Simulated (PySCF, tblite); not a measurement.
# C7H7F: deprotonation

Wanted: deprotonation for C7H7F (`Cc1ccccc1F`).

Programs: tblite 0.8.0 and PySCF 2.14.0, with routines of our own; each step states its level. All values are computed. Atoms count from 0.

## 1. The starting structure

15 atoms, charge 0, multiplicity 1; geometry from: start built from the parent or by distance geometry.

## 2. Optimising the geometry with GFN2-xTB

Job settings and geometry (Å):

```
{"job": {"kind": "relax", "xc": "GFN2-xTB", "basis": "xTB"}, "charge": 0, "multiplicity": 1}
C     -2.155000    -0.169800    -0.094400
C     -0.700000    -0.061000    -0.046800
C      0.097600    -1.220400     0.039000
C      1.444300    -1.100800     0.075200
C      2.044700     0.120400     0.107700
C      1.240700     1.248400     0.027000
C     -0.123300     1.191100    -0.036300
F     -0.821500     2.339400    -0.077200
H     -2.602900    -0.203600     0.923000
H     -2.449800    -1.062800    -0.685900
H     -2.544100     0.735400    -0.645300
H     -0.362500    -2.212500     0.037500
H      2.043100    -2.003600     0.159300
H      3.136800     0.168600     0.135600
H      1.743200     2.247200     0.037800
```

The run is started by

```
$ OMP_NUM_THREADS=1 python redox_run.py task.json out
```

One launch serves the whole session: the jobs run in the order shown.

Standard output:

```text
step      E/eV     max force
  0    -633.20685    2.677
  1    -633.37685    1.153
  2    -633.42403    0.582
  3    -633.44963    0.448
  4    -633.47188    0.354
  5    -633.48028    0.210
  6    -633.48508    0.148
  7    -633.48778    0.123
  8    -633.48924    0.108
  9    -633.48991    0.064
 10    -633.49035    0.068
 11    -633.49070    0.057
 12    -633.49097    0.034
 13    -633.49112    0.027
 14    -633.49120    0.020
 15    -633.49125    0.019
 16    -633.49129    0.016
 17    -633.49133    0.017
 18    -633.49136    0.014
 19    -633.49139    0.016
 20    -633.49143    0.020
 21    -633.49148    0.019
 22    -633.49154    0.021
 23    -633.49160    0.019
 24    -633.49166    0.021
 25    -633.49172    0.020
 26    -633.49175    0.014
 27    -633.49177    0.010
```

Relaxation path:

```csv
step,energy from step 0 (eV),largest force (eV/Å)
0,0.0000,2.6770
1,-0.1700,1.1526
2,-0.2172,0.5822
3,-0.2428,0.4482
4,-0.2650,0.3545
5,-0.2734,0.2101
6,-0.2782,0.1478
7,-0.2809,0.1234
8,-0.2824,0.1081
9,-0.2831,0.0636
10,-0.2835,0.0677
11,-0.2838,0.0570
12,-0.2841,0.0339
13,-0.2843,0.0269
14,-0.2844,0.0197
15,-0.2844,0.0195
16,-0.2844,0.0158
17,-0.2845,0.0168
18,-0.2845,0.0140
19,-0.2845,0.0163
20,-0.2846,0.0200
21,-0.2846,0.0194
22,-0.2847,0.0211
23,-0.2847,0.0186
24,-0.2848,0.0210
25,-0.2849,0.0198
26,-0.2849,0.0143
27,-0.2849,0.0099
```

Distances of close pairs at the start and the end, largest changes first:

```
  bond  before (Å)  after (Å)  change (Å)
C0–H10       1.129      1.087      -0.042
C5–H14       1.118      1.079      -0.039
 C0–C1       1.460      1.497      +0.037
 C2–C3       1.352      1.384      +0.031
 C0–H9       1.111      1.087      -0.024
 C3–C4       1.361      1.384      +0.023
 C0–H8       1.112      1.091      -0.022
 C1–C2       1.410      1.389      -0.021
```

The next job starts from the end point, and lists it.

## 3. Vibrational analysis with GFN2-xTB

Job settings and geometry (Å):

```
{"job": {"kind": "ir", "xc": "GFN2-xTB", "basis": "xTB"}, "charge": 0, "multiplicity": 1}
C     -2.205499    -0.163590    -0.114889
C     -0.712725    -0.072141    -0.048461
C      0.087179    -1.205971     0.020039
C      1.465351    -1.111091     0.097049
C      2.080129     0.129314     0.105129
C      1.310543     1.276964     0.037442
C     -0.064138     1.156623    -0.034948
F     -0.803328     2.289460    -0.101077
H     -2.622101    -0.201830     0.892292
H     -2.508988    -1.064071    -0.643284
H     -2.622283     0.705778    -0.617549
H     -0.385101    -2.177362     0.011628
H      2.060521    -2.010162     0.149475
H      3.155038     0.204931     0.162049
H      1.756574     2.259126     0.041282
```

Standard output:

```text
mode    cm-1     km/mol
  1      22.8      0.54
  2     164.4      2.39
  3     256.5      0.17
  4     273.7      3.22
  5     404.8      3.81
  6     417.4      0.48
  7     496.5      2.62
  8     502.5      2.22
  9     553.1      1.19
 10     656.9      1.26
 11     775.3     22.08
 12     781.0     35.19
 13     819.7      7.52
 14     879.6      0.57
 15     912.3      0.69
 16     926.9      0.08
 17    1008.3      2.28
 18    1034.8     10.67
 19    1084.8      3.36
 20    1113.8     43.85
 21    1176.5      1.94
 22    1192.4     36.49
 23    1243.6     23.87
 24    1271.5     35.00
 25    1325.5      0.05
 26    1404.6      7.99
 27    1437.9     10.71
 28    1473.9      9.54
 29    1478.6      6.35
 30    1488.1     51.95
 31    1589.4     15.76
 32    1607.6      1.43
 33    2998.7     21.25
 34    3040.6     21.37
 35    3047.2     10.55
 36    3081.9      9.43
 37    3090.0     24.45
 38    3099.1     44.97
 39    3109.4     21.13
ZPE 306.492  H(298)-E 328.056  G(298)-E 223.628 kJ/mol  S 350.26 J/(mol K)
```

The strongest bands and the atoms that carry them (share of the mass-weighted mode):

```csv
cm⁻¹,km/mol,atoms
781,35.2,"H12 25 %, H13 24 %, H14 14 %, H11 14 %"
1114,43.9,"C6 16 %, H13 15 %, H11 14 %, C2 13 %"
1192,36.5,"H12 27 %, C6 20 %, H11 15 %"
1244,23.9,"H14 28 %, C6 21 %, H13 16 %, H11 11 %"
1272,35.0,"H11 28 %, C1 24 %, H12 11 %"
1488,52.0,"C1 18 %, C5 13 %, C6 12 %"
3090,24.4,"H13 43 %, H12 23 %, H11 23 %"
3099,45.0,"H12 37 %, H13 29 %, H14 17 %"
```

## 4. Optimising the geometry at PBE0-D3(BJ)/ma-def2-SVP

The job, as its differences from that of step 3:

```diff
@@ -1,2 +1,2 @@
-{"job": {"kind": "ir", "xc": "GFN2-xTB", "basis": "xTB"}, "charge": 0, "multiplicity": 1}
+{"job": {"xc": "PBE0", "basis": "ma-def2-SVP", "d3": "d3bj", "grid": 1, "kind": "geom"}, "charge": 0, "multiplicity": 1}
 C     -2.205499    -0.163590    -0.114889
```

Standard output:

```text
step   0  E = -370.13656180  max force = 0.009758
step   1  E = -370.13800610  max force = 0.001578
step   2  E = -370.13807633  max force = 0.000345
step   3  E = -370.13832550  max force = 0.004481
step   4  E = -370.13844666  max force = 0.003497
step   5  E = -370.13852280  max force = 0.000280
step   6  E = -370.13852515  max force = 0.000051
optimisation converged
```

It took 96 s on 1 thread of Arm Neoverse V1, shared host.

Step by step:

| step | energy from step 0 (eV) | largest force component (eV/Å) |
| --- | --- | --- |
| 0 | 0.0000 | 0.5018 |
| 1 | -0.0393 | 0.0811 |
| 2 | -0.0412 | 0.0177 |
| 3 | -0.0480 | 0.2304 |
| 4 | -0.0513 | 0.1798 |
| 5 | -0.0534 | 0.0144 |
| 6 | -0.0534 | 0.0026 |

Distances of close pairs at the start and the end, largest changes first:

```csv
bond,before (Å),after (Å),change (Å)
C0–H10,1.087,1.101,+0.014
C2–H11,1.080,1.093,+0.013
C4–H13,1.079,1.092,+0.013
C5–H14,1.079,1.091,+0.013
C3–H12,1.079,1.092,+0.013
C6–F7,1.354,1.343,-0.012
C2–C3,1.384,1.395,+0.011
C4–C5,1.383,1.394,+0.011
```

The end geometry stands in the next job.

```
                         at the end point                value
  point group (found at 0.08 Å tolerance)                   Cs
rotational constants (GHz, main isotopes)  3.246, 2.183, 1.316
                        dipole moment (D)                 1.31
```

## 5. Single point (C₇H₇F): wB97X-D3(BJ)/ma-def2-TZVP

Geometry: PBE0-D3(BJ)/ma-def2-SVP.

Job settings and geometry (Å):

```
{"job": {"kind": "sp", "xc": "wB97X", "basis": "ma-def2-TZVP", "d3": "d3bj", "grid": 2}, "charge": 0, "multiplicity": 1}
C     -2.207913    -0.217907    -0.121208
C     -0.716396    -0.100818    -0.044404
C      0.134812    -1.208860    -0.114854
C      1.521169    -1.074083    -0.040407
C      2.089960     0.189555     0.107171
C      1.270054     1.315126     0.180798
C     -0.104863     1.146389     0.103981
F     -0.890089     2.232950     0.176290
H     -2.688869     0.187148     0.782582
H     -2.510967    -1.267660    -0.230951
H     -2.610622     0.347851    -0.975610
H     -0.307943    -2.201946    -0.230792
H      2.157467    -1.959838    -0.097918
H      3.174573     0.304719     0.166658
H      1.679339     2.320205     0.297068
```

Standard output:

```text
coarse grid: 13032 points
cycle   1  E = -371.0471994504  dE =  1.670e+00  |g| = 5.160e-01  |ddm| = 5.375e+00
cycle   2  E = -371.0628562604  dE = -1.566e-02  |g| = 5.176e-01  |ddm| = 9.631e-01
cycle   3  E = -371.1022943396  dE = -3.944e-02  |g| = 5.522e-02  |ddm| = 3.530e-01
cycle   4  E = -371.1029322474  dE = -6.379e-04  |g| = 2.202e-02  |ddm| = 1.325e-01
cycle   5  E = -371.1030400295  dE = -1.078e-04  |g| = 5.958e-03  |ddm| = 3.854e-02
cycle   6  E = -371.1030481992  dE = -8.170e-06  |g| = 1.129e-03  |ddm| = 9.507e-03
final grid: 127664 points
cycle   7  E = -371.0844486555  dE = -6.649e-05  |g| = 4.412e-03  |ddm| = 1.307e-01
cycle   8  E = -371.0844496552  dE = -9.997e-07  |g| = 3.885e-03  |ddm| = 1.344e-02
cycle   9  E = -371.0844516968  dE = -2.042e-06  |g| = 5.527e-04  |ddm| = 2.675e-03
cycle  10  E = -371.0844517465  dE = -4.969e-08  |g| = 1.954e-04  |ddm| = 1.460e-03
cycle  11  E = -371.0844517571  dE = -1.063e-08  |g| = 3.089e-05  |ddm| = 3.331e-04
cycle  12  E = -371.0844517579  dE = -7.738e-10  |g| = 1.684e-05  |ddm| = 1.199e-04
converged SCF energy = -371.0844517579
```

Run time: 43 s. Hardware: 1 thread of Arm Neoverse V1, shared host; peak memory 1.4 GiB.

## 6. Geometry optimisation with GFN2-xTB

This step treats C₇H₆F−, `[CH2-]c1ccccc1F`.

Job settings and geometry (Å):

```
{"job": {"kind": "relax", "xc": "GFN2-xTB", "basis": "xTB"}, "charge": -1, "multiplicity": 1}
C     -2.191700    -0.224000    -0.126500
C     -0.727100    -0.092200    -0.067400
C      0.152300    -1.216500    -0.111700
C      1.518700    -1.059500    -0.061000
C      2.086700     0.185700     0.118500
C      1.259100     1.313400     0.172000
C     -0.104400     1.152200     0.093000
F     -0.878600     2.242000     0.181300
H     -2.502000    -1.274500    -0.232200
H     -2.620000     0.345200    -0.970300
H     -0.314900    -2.205900    -0.237700
H      2.149000    -1.966600    -0.098000
H      3.163400     0.307100     0.183300
H      1.686800     2.318300     0.288200
```

Standard output:

```text
step      E/eV     max force
  0    -623.21021    2.900
  1    -623.38756    1.396
  2    -623.45543    1.083
  3    -623.55006    0.985
  4    -623.63338    0.781
  5    -623.70512    0.963
  6    -623.73350    0.466
  7    -623.76839    0.535
  8    -623.79789    0.523
  9    -623.82266    0.396
 10    -623.84091    0.644
 11    -623.86053    0.390
 12    -623.88127    0.350
 13    -623.89488    0.269
 14    -623.90159    0.205
 15    -623.90625    0.169
 16    -623.90995    0.160
 17    -623.91236    0.125
 18    -623.91371    0.082
 19    -623.91470    0.082
 20    -623.91551    0.086
 21    -623.91612    0.072
 22    -623.91660    0.052
 23    -623.91716    0.074
 24    -623.91791    0.077
 25    -623.91869    0.088
 26    -623.91930    0.075
 27    -623.91972    0.047
 28    -623.92005    0.045
 29    -623.92032    0.038
 30    -623.92051    0.030
 31    -623.92067    0.034
 32    -623.92085    0.038
 33    -623.92109    0.045
 34    -623.92133    0.048
 35    -623.92154    0.041
 36    -623.92176    0.038
 37    -623.92201    0.046
 38    -623.92225    0.038
 39    -623.92243    0.029
 40    -623.92254    0.024
 41    -623.92263    0.024
 42    -623.92272    0.022
 43    -623.92278    0.019
 44    -623.92282    0.015
 45    -623.92284    0.013
 46    -623.92287    0.012
 47    -623.92289    0.012
 48    -623.92290    0.008
```

The steps of the relaxation: (not every step is listed)

```csv
step,energy from step 0 (eV),largest force (eV/Å)
0,0.0000,2.9000
1,-0.1774,1.3958
2,-0.2452,1.0829
3,-0.3399,0.9845
4,-0.4232,0.7811
5,-0.4949,0.9632
6,-0.5233,0.4662
7,-0.5582,0.5346
8,-0.5877,0.5228
11,-0.6503,0.3895
14,-0.6914,0.2049
17,-0.7022,0.1250
20,-0.7053,0.0858
23,-0.7070,0.0735
26,-0.7091,0.0746
29,-0.7101,0.0379
32,-0.7106,0.0379
35,-0.7113,0.0406
38,-0.7120,0.0383
41,-0.7124,0.0238
43,-0.7126,0.0194
44,-0.7126,0.0148
45,-0.7126,0.0134
46,-0.7127,0.0118
47,-0.7127,0.0118
48,-0.7127,0.0079
```

Close pairs (by a distance rule), those that changed most:

```
  bond  before (Å)  after (Å)  change (Å)
 C0–C1       1.472      1.360      -0.112
 C6–F7       1.340      1.396      +0.056
 C1–C6       1.401      1.434      +0.033
 C0–H9       1.104      1.078      -0.027
 C0–H8       1.100      1.080      -0.020
C3–H11       1.105      1.089      -0.016
C2–H10       1.101      1.086      -0.016
 C3–C4       1.380      1.396      +0.015
```

The final coordinates are the input of the step that follows.

## 7. Vibrational analysis with GFN2-xTB

Job settings and geometry (Å):

```
{"job": {"kind": "ir", "xc": "GFN2-xTB", "basis": "xTB"}, "charge": -1, "multiplicity": 1}
C     -2.093449    -0.293115    -0.325788
C     -0.750460    -0.142020    -0.172456
C      0.178998    -1.241297    -0.152935
C      1.526963    -1.075801     0.002546
C      2.100724     0.187523     0.153153
C      1.246809     1.293734     0.143143
C     -0.096044     1.123221    -0.010821
F     -0.886198     2.273648    -0.007333
H     -2.538266    -1.270834    -0.440593
H     -2.764239     0.550376    -0.335894
H     -0.233284    -2.239341    -0.266623
H      2.173479    -1.951851     0.010922
H      3.169553     0.312815     0.275763
H      1.642639     2.297679     0.258405
```

Standard output:

```text
mode    cm-1     km/mol
  1     129.0      0.52
  2     267.2      4.57
  3     277.2      0.98
  4     380.9      0.64
  5     401.1      0.11
  6     473.6      4.44
  7     478.9      0.05
  8     546.9     46.74
  9     547.2      2.58
 10     615.4      0.04
 11     625.9      0.12
 12     689.9      5.36
 13     743.1     28.82
 14     774.5      6.64
 15     839.8      2.64
 16     864.8      1.50
 17     894.4      0.46
 18     954.5      1.80
 19    1068.5     48.38
 20    1084.7     77.57
 21    1160.9     65.90
 22    1180.2     16.71
 23    1252.1      1.55
 24    1355.7     30.74
 25    1363.9     63.25
 26    1448.5     32.04
 27    1482.7     24.57
 28    1518.7     37.05
 29    1575.3      7.90
 30    1660.8    377.83
 31    2957.3    139.38
 32    2997.4    126.47
 33    3004.9    178.15
 34    3026.5    272.98
 35    3044.1    140.58
 36    3079.7    110.36
ZPE 267.763  H(298)-E 288.360  G(298)-E 187.250 kJ/mol  S 339.12 J/(mol K)
```

Which atoms move in the most intense modes:

```
cm⁻¹  km/mol                               atoms
1085    77.6           C6 24 %, C4 19 %, C2 13 %
1661   377.8  C1 32 %, C6 15 %, C2 15 %, C0 12 %
2957   139.4                            H11 85 %
2997   126.5                  H10 74 %, H12 12 %
3005   178.2                  H13 65 %, H12 19 %
3026   273.0                  H12 58 %, H13 24 %
3044   140.6                             H8 87 %
3080   110.4                             H9 92 %
```

## 8. Geometry optimisation at PBE0-D3(BJ)/ma-def2-SVP

This step treats C₇H₆F−, `[CH2-]c1ccccc1F`.

The job, as its differences from that of step 7:

```diff
@@ -1,2 +1,2 @@
-{"job": {"kind": "ir", "xc": "GFN2-xTB", "basis": "xTB"}, "charge": -1, "multiplicity": 1}
+{"job": {"xc": "PBE0", "basis": "ma-def2-SVP", "d3": "d3bj", "grid": 1, "kind": "geom"}, "charge": -1, "multiplicity": 1}
 C     -2.093449    -0.293115    -0.325788
```

Standard output:

```text
step   0  E = -369.52186944  max force = 0.020879
step   1  E = -369.52453956  max force = 0.002870
step   2  E = -369.52431437  max force = 0.003806
step   3  E = -369.52453812  max force = 0.001709
step   4  E = -369.52457710  max force = 0.000808
step   5  E = -369.52457964  max force = 0.000585
step   6  E = -369.52458059  max force = 0.000057
optimisation converged
```

It took 89 s on 1 thread of Arm Neoverse V1, shared host; peak memory 0.87 GiB.

The steps of the relaxation: (the energy doesn't fall at every step)

| step | energy from step 0 (eV) | largest force component (eV/Å) |
| --- | --- | --- |
| 0 | 0.0000 | 1.0736 |
| 1 | -0.0727 | 0.1476 |
| 2 | -0.0665 | 0.1957 |
| 3 | -0.0726 | 0.0879 |
| 4 | -0.0737 | 0.0415 |
| 5 | -0.0737 | 0.0301 |
| 6 | -0.0738 | 0.0029 |

Close pairs (by a distance rule), those that changed most:

| bond | before (Å) | after (Å) | change (Å) |
| --- | --- | --- | --- |
| C0–C1 | 1.360 | 1.389 | +0.029 |
| C6–F7 | 1.396 | 1.368 | -0.028 |
| C2–C3 | 1.367 | 1.386 | +0.019 |
| C4–C5 | 1.397 | 1.411 | +0.014 |
| C0–H8 | 1.080 | 1.093 | +0.013 |
| C0–H9 | 1.078 | 1.091 | +0.013 |
| C5–C6 | 1.362 | 1.374 | +0.012 |
| C2–H10 | 1.086 | 1.096 | +0.010 |

The final coordinates are the input of the step that follows.

```csv
at the end point,value
point group (found at 0.08 Å tolerance),Cs
"rotational constants (GHz, main isotopes)","3.278, 2.229, 1.327"
```

## 9. Single point (C7H6F−, [CH2-]c1ccccc1F): wB97X-D3(BJ)/ma-def2-TZVP

Geometry: PBE0-D3(BJ)/ma-def2-SVP.

Job settings and geometry (Å):

```
{"job": {"kind": "sp", "xc": "wB97X", "basis": "ma-def2-TZVP", "d3": "d3bj", "grid": 2}, "charge": -1, "multiplicity": 1}
C     -2.129471    -0.283985    -0.331040
C     -0.756542    -0.146838    -0.174035
C      0.183754    -1.244207    -0.146808
C      1.550738    -1.077095     0.011444
C      2.133115     0.192528     0.159523
C      1.256864     1.298317     0.139852
C     -0.096371     1.120374    -0.017903
F     -0.886884     2.236305    -0.028590
H     -2.573687    -1.276505    -0.445758
H     -2.788989     0.584587    -0.342748
H     -0.223233    -2.255196    -0.258983
H      2.190335    -1.968027     0.020110
H      3.210056     0.325655     0.284664
H      1.630585     2.321419     0.249175
```

Standard output:

```text
coarse grid: 12408 points
cycle   1  E = -370.3862350950  dE =  1.575e+00  |g| = 6.043e-01  |ddm| = 5.504e+00
cycle   2  E = -370.4201270251  dE = -3.389e-02  |g| = 5.787e-01  |ddm| = 1.156e+00
cycle   3  E = -370.4764521957  dE = -5.633e-02  |g| = 6.933e-02  |ddm| = 4.527e-01
cycle   4  E = -370.4774749516  dE = -1.023e-03  |g| = 3.774e-02  |ddm| = 1.480e-01
cycle   5  E = -370.4778451840  dE = -3.702e-04  |g| = 7.433e-03  |ddm| = 5.840e-02
cycle   6  E = -370.4778692728  dE = -2.409e-05  |g| = 2.980e-03  |ddm| = 2.219e-02
cycle   7  E = -370.4778753414  dE = -6.069e-06  |g| = 1.467e-03  |ddm| = 1.073e-02
final grid: 122296 points
cycle   8  E = -370.4602906627  dE = -6.282e-05  |g| = 4.668e-03  |ddm| = 1.237e-01
cycle   9  E = -370.4602921721  dE = -1.509e-06  |g| = 4.118e-03  |ddm| = 1.409e-02
cycle  10  E = -370.4602945585  dE = -2.386e-06  |g| = 5.317e-04  |ddm| = 3.386e-03
cycle  11  E = -370.4602946516  dE = -9.307e-08  |g| = 2.726e-04  |ddm| = 2.304e-03
cycle  12  E = -370.4602946865  dE = -3.489e-08  |g| = 9.080e-05  |ddm| = 9.206e-04
cycle  13  E = -370.4602946978  dE = -1.138e-08  |g| = 4.436e-05  |ddm| = 7.044e-04
cycle  14  E = -370.4602947006  dE = -2.733e-09  |g| = 1.916e-05  |ddm| = 3.213e-04
converged SCF energy = -370.4602947006
```

It took 43 s on 1 thread of Arm Neoverse V1, shared host; peak memory 1.4 GiB.

## 10. Single point (C₇H₇F): wB97X-D3(BJ)/ma-def2-TZVP in diethylether

Geometry: PBE0-D3(BJ)/ma-def2-SVP.

Job settings and geometry (Å):

```
{"job": {"kind": "sp", "xc": "wB97X", "basis": "ma-def2-TZVP", "d3": "d3bj", "grid": 2, "solvent": "diethylether"}, "charge": 0, "multiplicity": 1}
C     -2.207913    -0.217907    -0.121208
C     -0.716396    -0.100818    -0.044404
C      0.134812    -1.208860    -0.114854
C      1.521169    -1.074083    -0.040407
C      2.089960     0.189555     0.107171
C      1.270054     1.315126     0.180798
C     -0.104863     1.146389     0.103981
F     -0.890089     2.232950     0.176290
H     -2.688869     0.187148     0.782582
H     -2.510967    -1.267660    -0.230951
H     -2.610622     0.347851    -0.975610
H     -0.307943    -2.201946    -0.230792
H      2.157467    -1.959838    -0.097918
H      3.174573     0.304719     0.166658
H      1.679339     2.320205     0.297068
```

Standard output:

```text
final grid: 127664 points
cycle   1  E = -371.0878160665  dE = -2.320e-04  |g| = 9.588e-03  |ddm| = 2.180e-01
cycle   2  E = -371.0878390215  dE = -2.295e-05  |g| = 5.798e-03  |ddm| = 5.132e-02
cycle   3  E = -371.0878466452  dE = -7.624e-06  |g| = 1.137e-03  |ddm| = 8.698e-03
cycle   4  E = -371.0878473110  dE = -6.658e-07  |g| = 5.583e-04  |ddm| = 7.673e-03
cycle   5  E = -371.0878473987  dE = -8.769e-08  |g| = 1.404e-04  |ddm| = 1.250e-03
cycle   6  E = -371.0878474061  dE = -7.450e-09  |g| = 5.457e-05  |ddm| = 5.184e-04
converged SCF energy = -371.0878474061
```

Wall time 27 s (1 thread of Arm Neoverse V1, shared host); peak memory 1.7 GiB.

## 11. Single point (C₇H₆F−, [CH2-]c1ccccc1F): wB97X-D3(BJ)/ma-def2-TZVP in diethylether

Geometry: PBE0-D3(BJ)/ma-def2-SVP.

Job settings and geometry (Å):

```
{"job": {"kind": "sp", "xc": "wB97X", "basis": "ma-def2-TZVP", "d3": "d3bj", "grid": 2, "solvent": "diethylether"}, "charge": -1, "multiplicity": 1}
C     -2.129471    -0.283985    -0.331040
C     -0.756542    -0.146838    -0.174035
C      0.183754    -1.244207    -0.146808
C      1.550738    -1.077095     0.011444
C      2.133115     0.192528     0.159523
C      1.256864     1.298317     0.139852
C     -0.096371     1.120374    -0.017903
F     -0.886884     2.236305    -0.028590
H     -2.573687    -1.276505    -0.445758
H     -2.788989     0.584587    -0.342748
H     -0.223233    -2.255196    -0.258983
H      2.190335    -1.968027     0.020110
H      3.210056     0.325655     0.284664
H      1.630585     2.321419     0.249175
```

Standard output:

```text
final grid: 122296 points
cycle   1  E = -370.5233357975  dE = -1.234e-03  |g| = 2.666e-02  |ddm| = 4.754e-01
cycle   2  E = -370.5234811472  dE = -1.453e-04  |g| = 2.037e-02  |ddm| = 1.292e-01
cycle   3  E = -370.5235943471  dE = -1.132e-04  |g| = 4.277e-03  |ddm| = 3.070e-02
cycle   4  E = -370.5236040355  dE = -9.688e-06  |g| = 2.098e-03  |ddm| = 2.084e-02
cycle   5  E = -370.5236073319  dE = -3.296e-06  |g| = 5.622e-04  |ddm| = 1.337e-02
cycle   6  E = -370.5236078031  dE = -4.712e-07  |g| = 3.659e-04  |ddm| = 3.432e-03
cycle   7  E = -370.5236079571  dE = -1.540e-07  |g| = 1.145e-04  |ddm| = 2.236e-03
cycle   8  E = -370.5236079763  dE = -1.919e-08  |g| = 4.935e-05  |ddm| = 8.252e-04
cycle   9  E = -370.5236079793  dE = -3.034e-09  |g| = 2.255e-05  |ddm| = 3.379e-04
converged SCF energy = -370.5236079793
```

It took 32 s on 1 thread of Arm Neoverse V1, shared host; peak memory 1.7 GiB.

[end of part 1 of 4]
